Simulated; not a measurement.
# GaH3O2: molecular dynamics, part 2 of 2

Aim: follow the molecule's vibrations and see whether its bonds hold. The start is relaxed first. Runs: 150 steps of 0.5 fs under a Langevin thermostat at 700 K; 150 steps of 0.25 fs at constant energy, with velocities drawn for 300 K.

RKS B3LYP-D4/def2-SVP.

## (7) Run 2

150 steps of 0.25 fs at constant energy, with velocities drawn for 300 K, starting from the last frame of an earlier run, with new velocities.

Contents of input.yaml:

```yaml
crystal:
  periodic: [false, false, false]
  atoms:
    - { symbol: Ga, position_ang: [0.145567, -0.355365, 0.05878] }
    - { symbol: H, position_ang: [0.036522, -0.035493, 1.724393] }
    - { symbol: O, position_ang: [1.899623, -0.221923, -0.568538] }
    - { symbol: H, position_ang: [1.968845, -0.480932, -1.534742] }
    - { symbol: O, position_ang: [-1.17332, 0.050545, -1.124909] }
    - { symbol: H, position_ang: [-1.841958, 0.751599, -0.943181] }
basis:
  gaussian: { orbitals: def2-SVP }
hamiltonian:
  xc: b3lyp
  dispersion: d4
md:
  timestep: 0.25
  n_steps: 150
  ensemble: nve
  temperature: 300.0
  initial_velocities: maxwell_boltzmann
  seed: 839824
```

Command:

```sh
dft run input.yaml --threads 1 --pin off --max-ram 2048MiB --backend cpu --events-out ev --progress --plain --runs-dir out
```

Standard output, cut to the lines that bear on the results:

```text
Warning: RAYON_NUM_THREADS=1 ignored (pool sized by the plan → 1); use --threads N
[...]
Functional definition: B3LYP
[...]
780 factors; integrals over basis functions are off by at most 3.4e-4 eV
[...]
mean field -56513.08691301 eV, -2076.8176381071 hartree, gradient 5.6e-6 eV, S^2 0.000000; 0 other end points of the search recorded, 0 dependent functions left out
[...]
reference -56513.08713389 eV, -2076.8176462242 hartree; 25, 25 occupied and 50, 50 virtual orbitals, 780 factors
md step     0: t =     0.00 fs  T =   300.0 K  F+E_penalty+E_count = -56513.21453309 eV  E_kin = 0.155112 eV  conserved = -56513.05942109 eV  (25 SCF iters)
[...]
md step    19: t =     4.75 fs  T =   735.5 K  F+E_penalty+E_count = -56513.43991760 eV  E_kin = 0.380264 eV  conserved = -56513.05965360 eV  (25 SCF iters)
[...]
md step    38: t =     9.50 fs  T =   709.4 K  F+E_penalty+E_count = -56513.42630125 eV  E_kin = 0.366773 eV  conserved = -56513.05952851 eV  (25 SCF iters)
[...]
md step    57: t =    14.25 fs  T =   780.7 K  F+E_penalty+E_count = -56513.46336244 eV  E_kin = 0.403663 eV  conserved = -56513.05969928 eV  (25 SCF iters)
[...]
md step    74: t =    18.50 fs  T =   797.4 K  F+E_penalty+E_count = -56513.47190146 eV  E_kin = 0.412309 eV  conserved = -56513.05959256 eV  (25 SCF iters)
md step    75: t =    18.75 fs  T =   831.3 K  F+E_penalty+E_count = -56513.48945236 eV  E_kin = 0.429805 eV  conserved = -56513.05964708 eV  (25 SCF iters)
```

## (8) More of the same log: dynamics from the last frame of an earlier run

The log, continued, cut to the lines that bear on the results:

```text
md step    76: t =    19.00 fs  T =   865.2 K  F+E_penalty+E_count = -56513.50703445 eV  E_kin = 0.447334 eV  conserved = -56513.05969997 eV  (25 SCF iters)
[...]
md step    94: t =    23.50 fs  T =   996.5 K  F+E_penalty+E_count = -56513.57505748 eV  E_kin = 0.515222 eV  conserved = -56513.05983510 eV  (25 SCF iters)
[...]
md step   112: t =    28.00 fs  T =   878.4 K  F+E_penalty+E_count = -56513.51403395 eV  E_kin = 0.454187 eV  conserved = -56513.05984667 eV  (24 SCF iters)
[...]
md step   130: t =    32.50 fs  T =   630.7 K  F+E_penalty+E_count = -56513.38576945 eV  E_kin = 0.326081 eV  conserved = -56513.05968799 eV  (25 SCF iters)
[...]
md step   148: t =    37.00 fs  T =   732.7 K  F+E_penalty+E_count = -56513.43864526 eV  E_kin = 0.378852 eV  conserved = -56513.05979325 eV  (25 SCF iters)
[...]
md step   149: t =    37.25 fs  T =   751.5 K  F+E_penalty+E_count = -56513.44838628 eV  E_kin = 0.388578 eV  conserved = -56513.05980877 eV  (25 SCF iters)
[...]
md step   150: t =    37.50 fs  T =   765.2 K  F+E_penalty+E_count = -56513.45543707 eV  E_kin = 0.395633 eV  conserved = -56513.05980449 eV  (24 SCF iters)
Total energy: -56513.45565268 eV, -2076.8311890399 hartree
Atom 0 at     0.163716    -0.293605     0.059751 Å, force    -0.662459    -1.532409     0.902528 eV/Å
Atom 1 at    -0.406102    -0.983703     1.398026 Å, force     0.621496     0.447627    -0.250647 eV/Å
Atom 2 at     1.837445    -0.371820    -0.583156 Å, force    -0.468375     0.365971     0.524411 eV/Å
Atom 3 at     1.805945     0.203156    -1.351102 Å, force     0.408750     0.151810    -0.631721 eV/Å
Atom 4 at    -1.143763     0.024614    -1.098237 Å, force    -0.001447     0.479517    -0.847391 eV/Å
Atom 5 at    -1.974065    -0.465487    -1.058964 Å, force     0.102035     0.087484     0.302820 eV/Å
Dipole moment:    -0.224363     0.102656     0.031085 e Å
```

It took 5.8 min on 1 thread of Arm Neoverse V1, shared host; peak memory 0.14 GiB.

## (9) Frames and traces

The trajectory, every 8 steps (energies from step 0):

| time (fs) | T (K) | potential energy change (meV/atom) | total energy change (meV/atom) |
| --- | --- | --- | --- |
| 0.0 | 300 | 0.0 | 0.00 |
| 2.0 | 522 | -19.2 | -0.05 |
| 4.0 | 679 | -32.7 | -0.03 |
| 6.0 | 796 | -42.9 | -0.07 |
| 8.0 | 664 | -31.4 | -0.01 |
| 10.0 | 765 | -40.1 | -0.04 |
| 12.0 | 847 | -47.2 | -0.05 |
| 14.0 | 783 | -41.6 | -0.04 |
| 16.0 | 707 | -35.1 | -0.03 |
| 18.0 | 737 | -37.6 | -0.01 |
| 20.0 | 973 | -58.0 | -0.06 |
| 22.0 | 1036 | -63.4 | -0.04 |
| 24.0 | 942 | -55.4 | -0.06 |
| 26.0 | 751 | -38.9 | 0.00 |
| 28.0 | 878 | -49.9 | -0.07 |
| 30.0 | 793 | -42.5 | -0.03 |
| 32.0 | 665 | -31.5 | -0.04 |
| 34.0 | 520 | -19.0 | -0.01 |
| 36.0 | 622 | -27.8 | -0.03 |
| 37.5 | 765 | -40.2 | -0.06 |

time (fs), T (K) and a bar:
```
      0.0        300 
      1.8        490 ########
      3.2        633 ##############
      5.0        755 ###################
      6.5        781 ####################
      8.2        654 ##############
      9.8        736 ##################
     11.5        861 #######################
     13.0        798 ####################
     14.8        771 ###################
     16.2        693 ################
     18.0        737 ##################
     19.5        927 ##########################
     21.2       1021 #############################
     22.8       1037 ##############################
     24.5        875 #######################
     26.0        751 ##################
     27.8        863 #######################
     29.2        859 #######################
     31.0        719 #################
     32.5        631 #############
     34.2        513 #########
     35.8        593 ############
     37.5        765 ###################
```

## (10) Frames from the trajectory

Positions (Å) and forces (eV/Å):

```xyz
6
time_fs=4.8 T=735 dE=-0.2254
Ga    0.144   -0.347    0.062    1.201    1.162   -0.714
H     0.151   -0.235    1.624   -0.265   -0.252   -0.130
O     1.895   -0.232   -0.571   -1.661   -0.176    1.844
H     2.034   -0.478   -1.467    0.151   -0.258   -1.502
O    -1.176    0.041   -1.142    1.166   -0.855    0.158
H    -1.792    0.687   -0.807   -0.592    0.379    0.343
6
time_fs=9.5 T=709 dE=-0.2118
Ga    0.146   -0.335    0.062    1.142    0.508   -2.278
H     0.213   -0.498    1.522   -0.337   -0.174    1.480
O     1.871   -0.249   -0.562   -0.517   -0.648   -0.899
H     2.092   -0.473   -1.503   -0.500    0.446    1.138
O    -1.169    0.026   -1.153   -0.049    0.514    1.306
H    -1.783    0.615   -0.646    0.261   -0.647   -0.748
6
time_fs=14.0 T=783 dE=-0.2498
Ga    0.151   -0.323    0.057    0.941   -0.574    0.366
H     0.203   -0.767    1.632   -0.398    0.458   -0.960
O     1.839   -0.270   -0.556   -0.361   -0.038    1.222
H     2.087   -0.410   -1.457    0.031    0.020   -1.116
O    -1.159    0.015   -1.151    0.777   -0.175    0.543
H    -1.783    0.473   -0.589   -0.991    0.309   -0.056
6
time_fs=18.8 T=831 dE=-0.2749
Ga    0.159   -0.311    0.052   -0.205   -1.126    1.285
H     0.115   -0.960    1.591   -0.227    0.788   -1.133
O     1.804   -0.295   -0.543    1.249   -0.097   -1.011
H     2.047   -0.323   -1.492   -0.421    0.205    0.736
O    -1.144    0.004   -1.139   -0.816    0.618    0.963
H    -1.904    0.335   -0.599    0.420   -0.388   -0.840
6
time_fs=23.5 T=996 dE=-0.3605
Ga    0.167   -0.302    0.051   -1.209   -0.456   -0.043
H    -0.026   -1.006    1.352   -0.233   -0.158    1.182
O     1.784   -0.321   -0.537    1.748    0.124   -0.824
H     1.944   -0.186   -1.480   -0.021    0.125    0.054
O    -1.134   -0.001   -1.116   -0.172    0.421   -0.398
H    -2.009    0.141   -0.741   -0.113   -0.056    0.029
6
time_fs=28.0 T=878 dE=-0.2995
Ga    0.171   -0.296    0.051   -1.636   -0.882    0.694
H    -0.204   -1.059    1.305    0.003   -0.017    0.890
O     1.785   -0.343   -0.541    1.627    0.443   -1.143
H     1.851   -0.045   -1.465    0.176   -0.083    0.284
O    -1.131    0.000   -1.099   -0.994    0.527   -0.829
H    -2.083   -0.053   -0.885    0.824    0.011    0.103
6
time_fs=32.8 T=611 dE=-0.1609
Ga    0.170   -0.292    0.052   -1.787   -1.949    2.073
H    -0.378   -1.105    1.418    0.751    0.879   -0.799
O     1.807   -0.363   -0.557    0.627    0.865   -0.995
H     1.784    0.111   -1.418    0.407   -0.406    0.419
O    -1.135    0.009   -1.091   -0.215    0.574   -1.067
H    -2.055   -0.271   -1.012    0.217    0.037    0.368
6
time_fs=37.5 T=765 dE=-0.2409
Ga    0.164   -0.294    0.060   -0.662   -1.532    0.902
H    -0.406   -0.984    1.398    0.622    0.448   -0.251
O     1.837   -0.372   -0.583   -0.468    0.366    0.524
H     1.806    0.203   -1.351    0.409    0.152   -0.632
O    -1.144    0.025   -1.098   -0.001    0.479   -0.847
H    -1.974   -0.466   -1.059    0.102    0.087    0.303
```

Reading of run 2. The temperature starts at 300 K and averages 797 K in the second half, where it ranges from 511 to 1040 K; the start was no minimum (force components up to 1.9 eV/Å), and the potential energy that it sheds (43 meV/atom) turns into motion, which in so few atoms is no thermal temperature. The total energy strays from its start by at most 0.08 meV/atom, 0.1 % of the mean kinetic energy, so a step of 0.25 fs is short enough over this time. The bonds all hold.

## (11) Outcome

The summary covers parts 1 to 2.

| quantity | value |
| --- | --- |
| relaxation of the start | 6 moves, 0.529 eV lower |
| run 1: length | 150 steps of 0.5 fs |
| run 1: temperature, first and last step | 583 and 691 K |
| run 1: temperature, second half | mean 665 K, from 470 to 892 K |
| run 1: potential energy, second half | +64 meV/atom from this run's first step |
| run 1: bonds formed or broken | 0 |
| run 2: length | 150 steps of 0.25 fs |
| run 2: temperature, first and last step | 300 and 765 K |
| run 2: temperature, second half | mean 797 K, from 511 to 1040 K |
| run 2: potential energy, second half | -43 meV/atom from this run's first step |
| run 2: largest change of the total energy | 0.08 meV/atom |
| run 2: bonds formed or broken | 0 |

In words: Mean temperatures of the second halves: 665 K, 797 K. No bond formed or broke in any run. A run of 38 fs with 6 atoms shows the motion but fixes no equilibrium value. The nuclei move classically, without zero-point motion, which matters most for hydrogen.
